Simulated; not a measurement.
# TaNbO: the cost of one run

Method: DFT PBE, scalar-relativistic, plane waves, PAW.

**1. Starting point**

It takes space group P3m1 (No. 156, trigonal). The conventional cell has a = 3.010 Å, b = 3.010 Å, c = 5.419 Å, α = 90.00°, β = 90.00°, γ = 120.00°. Ta (site symmetry 3m) is surrounded by 3 Nb at 2.28 Å. Nb (site symmetry 3m) has 3 O at 2.07 Å and 3 Ta at 2.28 Å as nearest neighbours. Around O (site symmetry 3m) lie 3 Nb at 2.07 Å.

Structure file:

```
CELL_PARAMETERS angstrom
3.00984 0.00000 0.00000
-1.50492 2.60660 0.00000
0.00000 0.00000 5.41895
ATOMIC_POSITIONS crystal
Ta 0.66667 0.33333 0.25167
Nb 0.00000 0.00000 0.97872
O 0.33333 0.66667 0.76962
```

The cell is invented: species swapped into a database cell of TiTeSe (P3m1, No. 156), with Nb on the Ti sites, Ta on the Te sites and O on the Se sites. Lengths come from tabulated atomic sizes and are only a guess.

**2. A first look at the guess**

The input, input.yaml:

```yaml
crystal:
  lattice:
    - [3.00983718, 0.0, 0.0]
    - [-1.50491859, 2.60659545, 0.0]
    - [0.0, 0.0, 5.41894883]
  atoms:
    - { symbol: Ta, position: [0.66666667, 0.33333333, 0.25166795] }
    - { symbol: Nb, position: [0.0, 0.0, 0.97871542] }
    - { symbol: O, position: [0.33333333, 0.66666667, 0.76961768] }
basis:
  ecutwfc: 420
kpoints:
  mp_grid: { grid: [6, 6, 4] }
hamiltonian:
  xc: pbe
scf:
  occupations: { method: gaussian, width: 0.1 }
  lower_state_search: "off"
output:
  forces: true
  stress: true
  eigenvalues: true
```

On the command line:

```
$ dft run input.yaml --threads 1 --pin off --max-ram 2560MiB --backend cpu --events-out ev --progress --plain --runs-dir out
```

What time and memory should one allow on 1 thread of Intel Xeon at 2.70GHz, shared host?

About 1.9 s, with a peak of 0.35 GiB.
